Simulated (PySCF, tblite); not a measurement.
# C4H4BSe radical: geometry, infrared bands and EPR parameters

Aim: predict the infrared bands and EPR parameters of C4H4BSe radical (`[BH]c1ccc[se]1`).

Computed with tblite 0.8.0 and PySCF 2.14.0, with density-fitted response routines of our own, on a single molecule in the gas phase. Atoms count from 0, in the outputs and in this text.

### Step 1. Starting geometry

10 atoms, charge 0, multiplicity 2; geometry from: force field or distance geometry start.

Bonds of the start (Å): B0–C1 1.59, C1–C2 1.36, C2–C3 1.35, C3–C4 1.35, C4–Se5 2.02, Se5–C1 1.84, B0–H6 1.17, C2–H7 1.13, C3–H8 1.14, C4–H9 1.10.

### Step 2. Relaxing the molecule with GFN2-xTB

What the job is given:

```
{"job": {"kind": "relax", "xc": "GFN2-xTB", "basis": "xTB"}, "charge": 0, "multiplicity": 2}
B      2.578900     0.393900     0.321600
C      1.001200     0.414100     0.105000
C      0.161800    -0.630800     0.325300
C     -1.158300    -0.493700     0.104000
C     -1.695800     0.670000    -0.310300
Se    -0.044400     1.820200    -0.457600
H      3.178600    -0.071700    -0.569100
H      0.594100    -1.605300     0.684800
H     -1.854000    -1.375600     0.289800
H     -2.753100     0.883400    -0.516100
```

Started as:

```console
OMP_NUM_THREADS=1 python probes_run.py task.json out
```

The driver reads the jobs from task.json and runs them one after another.

The log of the run:

```text
step      E/eV     max force
  0    -403.96914    4.406
  1    -404.41646    1.851
  2    -404.56786    1.197
  3    -404.76137    1.750
  4    -404.83763    1.086
  5    -404.90683    0.633
  6    -404.93076    0.461
  7    -404.95427    0.601
  8    -404.97257    0.601
  9    -404.99348    0.490
 10    -405.01597    0.381
 11    -405.03435    0.351
 12    -405.04331    0.298
 13    -405.05045    0.319
 14    -405.05958    0.388
 15    -405.07022    0.356
 16    -405.08238    0.325
 17    -405.08700    0.284
 18    -405.09315    0.211
 19    -405.09878    0.210
 20    -405.10565    0.254
 21    -405.11299    0.306
 22    -405.11866    0.315
 23    -405.12920    0.345
 24    -405.13631    0.239
 25    -405.14383    0.169
 26    -405.14570    0.161
 27    -405.14857    0.110
 28    -405.14961    0.087
 29    -405.15074    0.095
 30    -405.15156    0.106
 31    -405.15224    0.079
 32    -405.15259    0.041
 33    -405.15274    0.035
 34    -405.15285    0.040
 35    -405.15295    0.031
 36    -405.15301    0.017
 37    -405.15304    0.014
 38    -405.15306    0.014
 39    -405.15308    0.017
 40    -405.15311    0.016
 41    -405.15315    0.015
 42    -405.15317    0.011
 43    -405.15319    0.013
 44    -405.15321    0.016
 45    -405.15325    0.019
 46    -405.15328    0.019
 47    -405.15331    0.014
 48    -405.15334    0.012
 49    -405.15336    0.015
 50    -405.15339    0.015
 51    -405.15341    0.009
```

Hardware: 1 thread of Arm Neoverse V2, shared host.

Along the way: (not every step is listed)

```tsv
step	energy from step 0 (eV)	largest force (eV/Å)
0	0.0000	4.4058
1	-0.4473	1.8514
2	-0.5987	1.1967
3	-0.7922	1.7499
4	-0.8685	1.0859
5	-0.9377	0.6331
6	-0.9616	0.4608
7	-0.9851	0.6005
8	-1.0034	0.6008
11	-1.0652	0.3506
14	-1.0904	0.3877
17	-1.1179	0.2838
20	-1.1365	0.2545
23	-1.1601	0.3453
26	-1.1766	0.1610
29	-1.1816	0.0949
32	-1.1834	0.0411
35	-1.1838	0.0307
38	-1.1839	0.0145
41	-1.1840	0.0152
44	-1.1841	0.0158
46	-1.1841	0.0188
47	-1.1842	0.0140
48	-1.1842	0.0122
49	-1.1842	0.0146
50	-1.1843	0.0154
51	-1.1843	0.0085
```

Distances of close pairs at the start and the end, largest changes first:

```tsv
bond	before (Å)	after (Å)	change (Å)
B0–C1	1.593	1.416	-0.176
C4–Se5	2.018	1.870	-0.148
C1–Se5	1.840	1.956	+0.116
C3–H8	1.139	1.078	-0.060
C1–C2	1.358	1.416	+0.058
C2–H7	1.125	1.076	-0.049
C2–C3	1.346	1.387	+0.041
B0–H6	1.170	1.145	-0.026
```

The final coordinates are the input of the step that follows.

### Step 3. Vibrational analysis with GFN2-xTB

What the job is given:

```
{"job": {"kind": "ir", "xc": "GFN2-xTB", "basis": "xTB"}, "charge": 0, "multiplicity": 2}
B      2.402946     0.316000    -0.096427
C      0.993159     0.183304    -0.060070
C      0.092869    -0.850528     0.295448
C     -1.259624    -0.564156     0.187635
C     -1.579029     0.693180    -0.254775
Se    -0.066139     1.733723    -0.608721
H      3.534384     0.482547    -0.145460
H      0.472079    -1.801601     0.627613
H     -2.019963    -1.287222     0.436876
H     -2.561799     1.099408    -0.404647
```

The log of the run:

```text
mode    cm-1     km/mol
  1     156.1      1.35
  2     164.0      0.12
  3     341.0      0.26
  4     353.1      5.84
  5     369.9      0.28
  6     478.8      0.61
  7     484.3     12.55
  8     576.0    116.97
  9     584.4     19.93
 10     629.1      3.03
 11     711.5     11.95
 12     764.1      6.36
 13     848.8      2.23
 14    1029.3      2.55
 15    1051.4      1.75
 16    1122.4      0.70
 17    1212.1     19.91
 18    1380.3      6.07
 19    1389.8      5.44
 20    1475.5     17.68
 21    2869.1     51.93
 22    3089.3     23.75
 23    3111.8     36.79
 24    3123.6     14.28
```

Hardware: 1 thread of Arm Neoverse V2, shared host.

The strongest bands and the atoms that carry them (share of the mass-weighted mode):

```tsv
cm⁻¹	km/mol	atoms
576	117.0	H6 50 %, B0 26 %, C1 12 %
584	19.9	H9 82 %, C4 11 %
1212	19.9	H8 42 %, C4 21 %, H7 12 %, C2 12 %
1476	17.7	C1 44 %, C3 18 %, B0 17 %
2869	51.9	H6 89 %, B0 11 %
3089	23.8	H8 85 %
3112	36.8	H7 83 %
3124	14.3	H9 85 %
```

### Step 4. g tensor and hyperfine couplings: B3LYP/def2-TZVP-core+pcH-1

The job, as its differences from that of step 3:

```diff
@@ -1,2 +1,2 @@
-{"job": {"kind": "ir", "xc": "GFN2-xTB", "basis": "xTB"}, "charge": 0, "multiplicity": 2}
+{"job": {"kind": "epr", "basis": "pcH-1"}, "charge": 0, "multiplicity": 2}
 B      2.402946     0.316000    -0.096427
```

Level: UKS B3LYP, def2-TZVP-core on Se, pcH-1 on B C H, non-relativistic, mean-field spin-orbit, GIAO.

The log of the run:

```text
UKS, coarse grid
  cycle   1  E = -2581.09586969  |g| = 1.49e+00
  cycle   2  E = -2580.69448613  |g| = 1.04e+00
  cycle   3  E = -2580.63186434  |g| = 9.59e-01
  cycle   4  E = -2581.17976629  |g| = 1.65e-01
  cycle   5  E = -2581.17793574  |g| = 1.61e-01
  cycle   6  E = -2581.19266065  |g| = 3.75e-02
  cycle   7  E = -2581.19369734  |g| = 1.26e-02
  cycle   8  E = -2581.19391769  |g| = 8.81e-03
  cycle   9  E = -2581.19405504  |g| = 3.78e-03
  cycle  10  E = -2581.19412840  |g| = 3.48e-03
  cycle  11  E = -2581.19417283  |g| = 2.52e-03
  cycle  12  E = -2581.19423674  |g| = 2.43e-03
  cycle  13  E = -2581.19433497  |g| = 2.26e-03
  cycle  14  E = -2581.19445699  |g| = 1.66e-03
  cycle  15  E = -2581.19445247  |g| = 1.78e-03
  cycle  16  E = -2581.19452992  |g| = 1.72e-03
  cycle  17  E = -2581.19463789  |g| = 2.79e-03
  cycle  18  E = -2581.19461782  |g| = 1.41e-03
  cycle  19  E = -2581.19463733  |g| = 1.54e-03
  cycle  20  E = -2581.19466549  |g| = 1.38e-03
  cycle  21  E = -2581.19471827  |g| = 2.83e-03
  cycle  22  E = -2581.19472617  |g| = 3.42e-03
  cycle  23  E = -2581.19473067  |g| = 1.62e-03
  cycle  24  E = -2581.19471575  |g| = 9.72e-04
  cycle  25  E = -2581.19473011  |g| = 6.30e-04
  cycle  26  E = -2581.19474567  |g| = 1.69e-03
  cycle  27  E = -2581.19473881  |g| = 6.49e-04
UKS, final grid
  cycle   1  E = -2581.19475226  |g| = 6.19e-04
  cycle   2  E = -2581.19475243  |g| = 1.18e-03
  cycle   3  E = -2581.19475340  |g| = 2.33e-04
  cycle   4  E = -2581.19475375  |g| = 2.14e-04
  cycle   5  E = -2581.19475511  |g| = 1.90e-04
  cycle   6  E = -2581.19475913  |g| = 1.85e-04
  cycle   7  E = -2581.19476117  |g| = 1.81e-04
  cycle   8  E = -2581.19476117  |g| = 1.80e-04
  cycle   9  E = -2581.19476127  |g| = 1.53e-04
  cycle  10  E = -2581.19476132  |g| = 2.47e-05
  cycle  11  E = -2581.19476133  |g| = 1.81e-05
E = -2581.19476133 Eh   <S^2> = 0.7783 (exact 0.7500)
g shifts (ppm)      1          2          3
  rmc          -133       -133       -133
  gc             28         -7         36
  oz_so       -6202       -460      94554
  total       -5952       -599      94830
hyperfine (MHz)  atom isotope    a_iso     a_fc   dipolar eigenvalues
    0   11B      44.84      40.55    -30.28    -29.50     59.78
    1   13C     -42.68     -42.87    -20.06      8.12     11.93
    2   13C      35.76      35.40    -31.28    -30.06     61.34
    3   13C     -29.62     -29.72    -19.60      8.52     11.08
    4   13C      39.20      38.32    -31.68    -30.46     62.14
    5  77Se      -7.48      11.06    -62.84    -42.91    105.74
    6    1H     -41.43     -42.85    -15.07      2.67     12.40
    7    1H     -24.93     -25.00    -13.31     -0.93     14.24
    8    1H       7.70       7.67     -3.08     -1.01      4.09
    9    1H     -25.52     -25.80    -15.12     -0.56     15.67
```

It took 2.4 min on 1 thread of Arm Neoverse V2, shared host; peak memory 1.1 GiB.

Principal g values 1.99637, 2.00172, 2.09715; g(iso) = 2.03175, against 2.00232 for a free electron.

Hyperfine couplings, nucleus by nucleus at this fixed geometry (no averaging over rotations):

```tsv
nuclei	isotope	a(iso) (MHz)	a(iso) (G, at g = 2.0023)	largest dipolar term (MHz)
B0	11B	44.8	16.0	59.8
C1	13C	-42.7	-15.2	-20.1
H6	1H	-41.4	-14.8	-15.1
C4	13C	39.2	14.0	62.1
C2	13C	35.8	12.8	61.3
C3	13C	-29.6	-10.6	-19.6
H9	1H	-25.5	-9.1	15.7
H7	1H	-24.9	-8.9	14.2
H8	1H	7.7	2.7	4.1
Se5	77Se	-7.5	-2.7	105.7
```

Mulliken spin populations:

```tsv
atom	value (e)
B0	0.55
C1	-0.16
C2	0.39
C3	-0.17
C4	0.37
Se5	0.08
H6	-0.03
H7	-0.02
H8	0.01
H9	-0.02
```

In first order the couplings over 0.8 MHz of 11B, 1H give 64 distinct lines over 83.5 G.

The fields below are evaluated on a grid from the run's orbitals.

ELF in a plane through or near 10 of the atoms.

Ten even steps from ' ' (0.00) to '@' (1.00):
```
                                                        
                          ....                          
                      --++**++--..                      
                    ..**%%%%##**::                      
                    ..####++++**--    ....              
                    ..**--++++::--..--%%%%++            
        ==##++::      ==::++++::##**@@@@@@@@--          
      ::@@@@@@##....--****::::####::@@@@@@@@==          
      **@@@@@@@@  ::##++%%**::++--****@@@@##..          
      %%@@@@@@**##::@@==::++  ::####++--::              
      ++@@@@@@##  ==%%--%%##++**--====..                
        ##%%##--..--==++##--..@@::==@@%%==              
        ..::..        ::**--..##++@@@@@@@@--            
                      **@@@@##--::@@@@@@@@==            
                    ..@@@@@@@@..  ++@@@@**              
                    ..@@@@@@%%..    ::::                
                      ++%%%%==                          
                          ..                            
                                                        
                                                        
```
The map spans 12.3 Å across and 9.1 Å up, centred on the molecule. Atoms in the plane (x, y in Å): B0 (-2.4, 0.2), C1 (-1.0, 0.1), C2 (-0.1, -0.9), C3 (1.3, -0.5), C4 (1.5, 0.8), Se5 (0.0, 1.8), H6 (-3.6, 0.3), H7 (-0.4, -1.9), H8 (2.1, -1.3), H9 (2.5, 1.3).

log10 of the density (e/Å³) in the same plane.

Ten even steps from '0' (-4.0) to '9' (1.7):
```
0000000000011111100000000000
0000000000122332210000000000
0000000001234444321000000000
0000000012345555432211000000
0000011112456766543332100000
0000122223467997654443200000
0001334444467997666654310000
0012455555566777777764310000
0013566666677666797654310000
0023567798797656776543210000
0013456666677777876543100000
0012345555567877876543100000
0001233344457877777643100000
0000122223457766566543100000
0000000112356654444432100000
0000000001245543333221000000
0000000000233332211110000000
0000000000012221100000000000
0000000000000000000000000000
0000000000000000000000000000
```
The map spans 12.3 Å across and 9.1 Å up, centred on the molecule. Atoms in the plane (x, y in Å): B0 (-2.4, 0.2), C1 (-1.0, 0.1), C2 (-0.1, -0.9), C3 (1.3, -0.5), C4 (1.5, 0.8), Se5 (0.0, 1.8), H6 (-3.6, 0.3), H7 (-0.4, -1.9), H8 (2.1, -1.3), H9 (2.5, 1.3).

On the surface of density 0.002 e/bohr³ the electrostatic potential runs from -0.77 V near C1 to 1.83 V near B0.

The spin density lies nearest to B0 29 %; C2, C4 about 19 % each; C1 8 % (beta excess); Se5 8 %.

### Step 5. What came out

| quantity | value |
| --- | --- |
| strongest single infrared mode (GFN2-xTB) | 576 cm⁻¹, 117 km/mol |
| zero-point energy (GFN2-xTB) | 39.0 kcal/mol |
| g(iso) (B3LYP) | 2.03175 |
| ⟨S²⟩ | 0.778 (exact 0.75) |
| largest a(iso) | 11B on B0, 44.8 MHz |
| potential on the surface of density 0.002 e/bohr³, 1st and 99th percentile | -0.77 V and 1.83 V |

What this shows: The optimisation took 51 steps and gained 1.184 eV; among the close pairs (by a distance rule), B0–C1 changed most, from 1.593 to 1.416 Å. All 24 modes are real, so the xTB geometry is a minimum. The strongest single mode, at 576 cm⁻¹, moves mainly H6 and B0. GFN2-xTB is a fitted tight-binding method: band positions and strengths are rough. Its intensities can rank the bands wrongly. The largest spin populations lie on B0 (0.55 e), C2 (0.39 e). The isotropic g lies 29.4 ppt above the free-electron value. The hyperfine terms hold no scalar relativity, which the heavier nuclei need. The conformer search found further structures of the same energy, which may be mirror or relabelled copies of this one.
